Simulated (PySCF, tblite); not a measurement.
# C5H16GeN2: geometry, infrared bands and NMR shifts

What infrared bands and NMR shifts should C5H16GeN2 (`CNC[C@H]([GeH3])N(C)C`) show?

Programs: tblite 0.8.0 and PySCF 2.14.0, with density-fitted response routines of our own. Each step states its level of theory. These are calculated values for one molecule in the gas phase, unless marked as measured. Atoms count from 0, in the outputs and in this text.

### 1 Starting geometry

24 atoms, charge 0, multiplicity 1; geometry from: force field or distance geometry start.

Bonds of the start (Å): C0–N1 1.47, N1–C2 1.45, C2–C3 1.54, C3–Ge4 1.97, C3–N5 1.49, N5–C6 1.47, N5–C7 1.47, C0–H8 1.11, C0–H9 1.11, C0–H10 1.12, N1–H11 1.05, C2–H12 1.10, C2–H13 1.12, C3–H14 1.12, Ge4–H15 1.54, Ge4–H16 1.55, Ge4–H17 1.55, C6–H18 1.11, C6–H19 1.11, C6–H20 1.12, C7–H21 1.12, C7–H22 1.11, C7–H23 1.12.

### 2 Relaxing the molecule with GFN2-xTB

What the job is given:

```
{"job": {"kind": "relax", "xc": "GFN2-xTB", "basis": "xTB"}, "charge": 0, "multiplicity": 1}
C      3.128200     0.735100    -0.386800
N      2.054300     0.187700     0.447100
C      0.761700     0.339500    -0.190900
C     -0.348100    -0.357200     0.621800
Ge    -0.066000    -2.305600     0.639400
N     -1.738100    -0.062400     0.184300
C     -2.205300     1.238400     0.694500
C     -1.929300    -0.140900    -1.266500
H      4.099500     0.633200     0.137000
H      3.179700     0.177100    -1.339400
H      2.937200     1.814600    -0.594100
H      2.045400     0.729800     1.349800
H      0.782000    -0.098300    -1.204500
H      0.520200     1.424500    -0.292600
H     -0.235100    -0.053400     1.697100
H      0.002800    -2.838900    -0.808200
H      1.273200    -2.620400     1.351000
H     -1.231400    -2.996200     1.388400
H     -3.278200     1.380700     0.446700
H     -1.617600     2.080600     0.277800
H     -2.135900     1.270600     1.810800
H     -3.023800    -0.127800    -1.496500
H     -1.448100     0.714400    -1.786100
H     -1.538900    -1.105200    -1.672600
```

Launch:

```console
OMP_NUM_THREADS=1 python probes_run.py task.json out
```

One launch serves the whole session: the jobs run in the order shown.

Output:

```text
step      E/eV     max force
  0    -723.79998    1.231
  1    -723.90936    0.580
  2    -723.98819    0.581
  3    -724.01538    0.371
  4    -724.03758    0.317
  5    -724.04972    0.236
  6    -724.06106    0.289
  7    -724.06789    0.223
  8    -724.07291    0.129
  9    -724.07580    0.104
 10    -724.07822    0.107
 11    -724.08078    0.118
 12    -724.08344    0.143
 13    -724.08562    0.118
 14    -724.08738    0.081
 15    -724.08921    0.115
 16    -724.09145    0.135
 17    -724.09387    0.156
 18    -724.09603    0.120
 19    -724.09784    0.092
 20    -724.09968    0.092
 21    -724.10198    0.153
 22    -724.10482    0.195
 23    -724.10797    0.175
 24    -724.11119    0.146
 25    -724.11430    0.122
 26    -724.11714    0.139
 27    -724.11978    0.157
 28    -724.12248    0.129
 29    -724.12546    0.138
 30    -724.12871    0.123
 31    -724.13189    0.130
 32    -724.13463    0.116
 33    -724.13673    0.101
 34    -724.13830    0.082
 35    -724.13972    0.091
 36    -724.14120    0.086
 37    -724.14284    0.095
 38    -724.14497    0.130
 39    -724.14797    0.151
 40    -724.15162    0.172
 41    -724.15500    0.269
 42    -724.15929    0.133
 43    -724.16418    0.108
 44    -724.16771    0.154
 45    -724.17197    0.170
 46    -724.17545    0.128
 47    -724.17886    0.134
 48    -724.18208    0.140
 49    -724.18543    0.137
 50    -724.18855    0.161
 51    -724.19196    0.166
 52    -724.19573    0.132
 53    -724.20019    0.150
 54    -724.20494    0.160
 55    -724.20933    0.137
 56    -724.21249    0.105
 57    -724.21461    0.132
 58    -724.21639    0.116
 59    -724.21770    0.071
 60    -724.21881    0.060
 61    -724.21958    0.075
 62    -724.22053    0.070
 63    -724.22123    0.060
 64    -724.22188    0.058
 65    -724.22245    0.054
 66    -724.22293    0.050
 67    -724.22332    0.042
 68    -724.22368    0.044
 69    -724.22408    0.047
 70    -724.22447    0.040
 71    -724.22483    0.042
 72    -724.22515    0.041
 73    -724.22549    0.055
 74    -724.22585    0.049
 75    -724.22621    0.047
 76    -724.22658    0.047
 77    -724.22696    0.058
 78    -724.22733    0.061
 79    -724.22768    0.041
 80    -724.22799    0.034
 81    -724.22828    0.038
 82    -724.22854    0.048
 83    -724.22876    0.036
 84    -724.22893    0.024
 85    -724.22908    0.029
 86    -724.22922    0.040
 87    -724.22934    0.034
 88    -724.22942    0.022
 89    -724.22948    0.020
 90    -724.22954    0.026
 91    -724.22963    0.039
 92    -724.22975    0.040
 93    -724.22986    0.026
 94    -724.22995    0.023
 95    -724.23002    0.020
 96    -724.23011    0.027
 97    -724.23021    0.030
 98    -724.23032    0.023
 99    -724.23042    0.022
100    -724.23050    0.020
101    -724.23056    0.019
102    -724.23062    0.017
103    -724.23067    0.014
104    -724.23071    0.014
105    -724.23075    0.015
106    -724.23079    0.014
107    -724.23082    0.010
```

Step by step: (not every step is listed)

```
step  energy from step 0 (eV)  largest force (eV/Å)
   0                   0.0000                1.2311
   1                  -0.1094                0.5802
   2                  -0.1882                0.5811
   3                  -0.2154                0.3714
   4                  -0.2376                0.3168
   5                  -0.2497                0.2361
   6                  -0.2611                0.2895
   7                  -0.2679                0.2227
   8                  -0.2729                0.1289
  17                  -0.2939                0.1564
  26                  -0.3172                0.1392
  35                  -0.3397                0.0908
  44                  -0.3677                0.1539
  53                  -0.4002                0.1501
  62                  -0.4206                0.0695
  71                  -0.4248                0.0420
  80                  -0.4280                0.0338
  89                  -0.4295                0.0204
  98                  -0.4303                0.0233
 102                  -0.4306                0.0170
 103                  -0.4307                0.0137
 104                  -0.4307                0.0144
 105                  -0.4308                0.0149
 106                  -0.4308                0.0137
 107                  -0.4308                0.0105
```

Close pairs (by a distance rule), those that changed most:

```
   bond  before (Å)  after (Å)  change (Å)
Ge4–H16       1.549      1.495      -0.054
Ge4–H15       1.544      1.493      -0.051
Ge4–H17       1.548      1.506      -0.042
  C3–N5       1.487      1.445      -0.042
 N1–H11       1.053      1.018      -0.035
 C6–H20       1.119      1.089      -0.030
 C7–H21       1.118      1.091      -0.028
 C3–Ge4       1.969      1.996      +0.027
```

The final coordinates are the input of the step that follows.

### 3 Infrared spectrum with GFN2-xTB

What the job is given:

```
{"job": {"kind": "ir", "xc": "GFN2-xTB", "basis": "xTB"}, "charge": 0, "multiplicity": 1}
C      3.091881     0.482886    -0.444213
N      1.952543    -0.001781     0.311863
C      0.697161     0.629043    -0.049988
C     -0.391556    -0.167192     0.672817
Ge     0.186360    -2.074406     0.564271
N     -1.759515     0.016336     0.245650
C     -2.297616     1.321685     0.568467
C     -2.004226    -0.320674    -1.137472
H      3.992782    -0.016232    -0.092602
H      2.946558     0.234909    -1.495553
H      3.231973     1.569747    -0.359595
H      2.120549     0.163116     1.301895
H      0.575384     0.515024    -1.130247
H      0.668370     1.704554     0.190784
H     -0.364525     0.109734     1.733688
H      0.799315    -2.438208    -0.748122
H      1.152216    -2.451706     1.641127
H     -1.007139    -2.973664     0.747450
H     -3.371826     1.313448     0.380691
H     -1.850372     2.133282    -0.026050
H     -2.133652     1.530532     1.624832
H     -3.081952    -0.364761    -1.298500
H     -1.582781     0.407667    -1.846882
H     -1.581669    -1.303575    -1.346757
```

Output:

```text
mode    cm-1     km/mol
  1      71.3      1.29
  2      83.6      3.13
  3      99.3      0.82
  4     146.0      0.67
  5     163.4      3.60
  6     221.4      0.71
  7     231.2      1.17
  8     240.1      2.11
  9     257.2      1.95
 10     264.6      0.79
 11     304.6      1.96
 12     320.5      5.81
 13     391.3      0.71
 14     443.4     15.56
 15     469.2     50.62
 16     540.5     79.84
 17     549.0     16.28
 18     658.4     34.87
 19     772.6    410.22
 20     857.6    122.76
 21     876.0     45.66
 22     885.6    115.41
 23     895.7     73.14
 24     971.2     14.28
 25     995.1      8.61
 26    1029.6     13.51
 27    1044.9      3.84
 28    1072.9     19.79
 29    1074.8      8.72
 30    1091.0      8.14
 31    1140.3     16.84
 32    1148.4      0.64
 33    1166.9     17.15
 34    1177.3     11.90
 35    1235.4      9.11
 36    1259.7     13.92
 37    1279.4     12.60
 38    1303.7      5.87
 39    1345.7      5.15
 40    1395.0     14.83
 41    1409.2      1.96
 42    1417.9      6.49
 43    1422.3      0.96
 44    1469.5      6.54
 45    1487.6      3.50
 46    1488.6     12.67
 47    1495.1      3.66
 48    1497.5      0.49
 49    1498.3      3.68
 50    1504.9      1.14
 51    1949.2    203.23
 52    2032.2    451.13
 53    2071.5    458.48
 54    2827.5     78.49
 55    2846.5     20.21
 56    2853.9    175.38
 57    2881.8    109.72
 58    2891.2     70.85
 59    2964.2     42.73
 60    2991.2     21.85
 61    2993.6     12.43
 62    2998.2     95.26
 63    3009.6     29.33
 64    3013.1     44.74
 65    3027.1     30.79
 66    3330.4     11.34
```

The strongest bands and the atoms that carry them (share of the mass-weighted mode):

```
cm⁻¹  km/mol                         atoms
 773   410.2  H15 32 %, H17 32 %, H16 30 %
 858   122.8  H15 46 %, H16 31 %, H17 11 %
 886   115.4  H17 49 %, H16 29 %, H15 16 %
1949   203.2  H17 68 %, H16 17 %, H15 15 %
2032   451.1  H16 44 %, H17 30 %, H15 24 %
2072   458.5            H15 60 %, H16 38 %
2854   175.4            H19 58 %, H22 33 %
2882   109.7                      H10 92 %
```

### 4 Nuclear shieldings: PBE0/pcSseg-1

The job, as its differences from that of step 3:

```diff
@@ -1,2 +1,2 @@
-{"job": {"kind": "ir", "xc": "GFN2-xTB", "basis": "xTB"}, "charge": 0, "multiplicity": 1}
+{"job": {"kind": "nmr", "xc": "PBE0", "basis": "pcSseg-1"}, "charge": 0, "multiplicity": 1}
 C      3.091881     0.482886    -0.444213
```

Level: GIAO PBE0/pcSseg-1 NMR shielding, non-relativistic, gas phase.

Output:

```text
coarse grid: 83112 points
cycle   1  E = -2385.6577326604  dE =  5.671e-02  |g| = 8.951e-01  |ddm| = 4.275e+00
cycle   2  E = -2385.6452874543  dE =  1.245e-02  |g| = 8.742e-01  |ddm| = 1.109e+00
cycle   3  E = -2385.7269582122  dE = -8.167e-02  |g| = 1.097e-01  |ddm| = 6.668e-01
cycle   4  E = -2385.7289044250  dE = -1.946e-03  |g| = 4.192e-02  |ddm| = 1.251e-01
cycle   5  E = -2385.7292579703  dE = -3.535e-04  |g| = 8.011e-03  |ddm| = 4.236e-02
cycle   6  E = -2385.7292710018  dE = -1.303e-05  |g| = 1.633e-03  |ddm| = 1.051e-02
cycle   7  E = -2385.7292715053  dE = -5.035e-07  |g| = 7.472e-04  |ddm| = 2.353e-03
final grid: 177016 points
cycle   8  E = -2385.7292489828  dE = -1.488e-08  |g| = 1.074e-03  |ddm| = 2.693e-03
cycle   9  E = -2385.7292486619  dE =  3.210e-07  |g| = 1.644e-03  |ddm| = 2.617e-03
cycle  10  E = -2385.7292492274  dE = -5.655e-07  |g| = 5.337e-05  |ddm| = 1.561e-03
cycle  11  E = -2385.7292492280  dE = -6.344e-10  |g| = 1.298e-05  |ddm| = 5.824e-05
converged SCF energy = -2385.7292492280

GIAO shielding tensors (ppm)
atom      isotropic    diamagn.    paramagn.     s11        s22        s33       span
  0 C      147.928     242.301     -94.373    126.092    131.188    186.504     60.412
  1 N      209.011     323.090    -114.079    183.726    204.151    239.157     55.431
  2 C      140.981     252.450    -111.469    122.401    135.093    165.450     43.049
  3 C      122.564     250.616    -128.052     85.653    119.016    163.021     77.369
  4 Ge    1560.490    2755.593   -1195.103   1461.540   1543.342   1676.589    215.049
  5 N      228.095     322.260     -94.164    188.963    236.085    259.238     70.275
  6 C      138.737     247.164    -108.427    109.978    120.911    185.321     75.343
  7 C      143.846     249.053    -105.207    122.531    128.238    180.769     58.238
  8 H       28.941      27.305       1.636     24.221     26.374     36.227     12.006
  9 H       29.338      29.068       0.270     24.889     27.858     35.265     10.376
 10 H       29.151      27.886       1.266     24.484     26.512     36.458     11.974
 11 H       32.061      35.630      -3.569     23.630     33.028     39.524     15.894
 12 H       29.323      35.018      -5.695     24.798     30.417     32.754      7.955
 13 H       28.717      34.168      -5.451     23.443     29.024     33.683     10.240
 14 H       28.597      35.273      -6.676     25.434     29.626     30.731      5.297
 15 H       28.058      30.510      -2.452     21.988     23.997     38.187     16.199
 16 H       27.912      30.567      -2.655     20.543     23.950     39.244     18.700
 17 H       28.294      30.233      -1.939     21.421     23.340     40.121     18.700
 18 H       29.185      29.399      -0.214     24.850     26.137     36.568     11.718
 19 H       29.341      31.094      -1.753     24.630     28.001     35.394     10.764
 20 H       29.220      30.785      -1.565     25.167     26.774     35.719     10.552
 21 H       29.254      30.131      -0.877     24.994     26.382     36.385     11.391
 22 H       29.582      31.953      -2.371     25.146     28.582     35.019      9.873
 23 H       29.143      31.825      -2.682     23.706     30.198     33.526      9.820
```

Run time: 1.8 min. Hardware: 1 thread of Arm Neoverse N1, shared host; peak memory 1 GiB.

The references, computed at this level on geometries of the same kind, shield at (ppm): 1H TMS 31.72, 13C TMS 186.9, 15N NH3 267.7, 73Ge GeMe4 1331. Their shielding less the atom's gives the shift. The references are single molecules in the gas phase, so shifts against H2O, NH3, PH3, H3PO4 or CFCl3 are not on the usual liquid scales and can be off by tens of ppm. Atoms listed in one row are averaged.

```
                       atoms                               environment  σ (ppm)  δ (ppm)
                          C3                 sp3 CH bonded to Ge and N    122.6     64.4
                          C2                       sp3 CH2 bonded to N    141.0     45.9
                      C6, C7                 methyl carbon bonded to N    141.3     45.6
                          C0                 methyl carbon bonded to N    147.9     39.0
               H15, H16, H17       hydrogen on a germanium bonded to C    28.09     3.63
                         H14  hydrogen on an sp3 CH bonded to Ge and N    28.60     3.12
                         H13        hydrogen on an sp3 CH2 bonded to N    28.72     3.00
                 H8, H9, H10   hydrogen on a methyl carbon bonded to N    29.14     2.57
H18, H19, H20, H21, H22, H23   hydrogen on a methyl carbon bonded to N    29.29     2.43
                         H12        hydrogen on an sp3 CH2 bonded to N    29.32     2.39
                         H11             hydrogen on an amine nitrogen    32.06    -0.34
                          N1                            amine nitrogen    209.0     58.7
                          N5                            amine nitrogen    228.1     39.6
                         Ge4                germanium bonded to C, 3 H     1560     -230
```

The run also stored atomic charges by several schemes (e):

```
 atoms  Mulliken    IAO  Hirshfeld  ESP fit
    C0     -0.09  -0.31      -0.07    -0.35
    N1     -0.55  -0.39      -0.13    -0.35
    C2      0.04  -0.17      -0.04    -0.02
    C3     -0.36  -0.23      -0.06    -0.06
   Ge4      0.30   0.46       0.26     0.14
    N5     -0.57  -0.24      -0.10    -0.22
C6, C7     -0.09  -0.30      -0.07    -0.38
```

Mayer bond orders: C0–N1 0.99, N1–C2 0.96, C2–C3 0.94, C3–Ge4 0.84, C3–N5 0.98, N5–C6 0.98, N5–C7 0.97.

### 5 Summary of results

| quantity | value |
| --- | --- |
| strongest single infrared mode (GFN2-xTB) | 2072 cm⁻¹, 458 km/mol |
| zero-point energy (GFN2-xTB) | 127.0 kcal/mol |
| 13C shifts against TMS (PBE0/pcSseg-1, means over atoms taken as alike) | 64.4, 45.9, 45.6, 39.0 ppm |
| 1H shifts against TMS (PBE0/pcSseg-1, means over atoms taken as alike) | 3.63, 3.12, 3.00, 2.57, 2.43, 2.39, -0.34 ppm |
| 15N shifts against NH3 (PBE0/pcSseg-1) | 58.7, 39.6 ppm |
| 73Ge shifts against GeMe4 (PBE0/pcSseg-1) | -230 ppm |

What this shows: Over 107 steps the energy fell by 0.431 eV; of the close pairs, Ge4–H16 changed most, 1.549 to 1.495 Å. All 66 modes are real, so the xTB geometry is a minimum. The strongest single mode, at 2072 cm⁻¹, moves mainly H15 and H16. GFN2-xTB is a fitted tight-binding method: band positions and strengths are rough. Its intensities can rank the bands wrongly. At PBE0/pcSseg-1: The largest span, 215 ppm, is at Ge4, where the paramagnetic term is -1195 ppm. Spin-orbit coupling is left out, which matters for shieldings and couplings at and beside the heavy atoms.
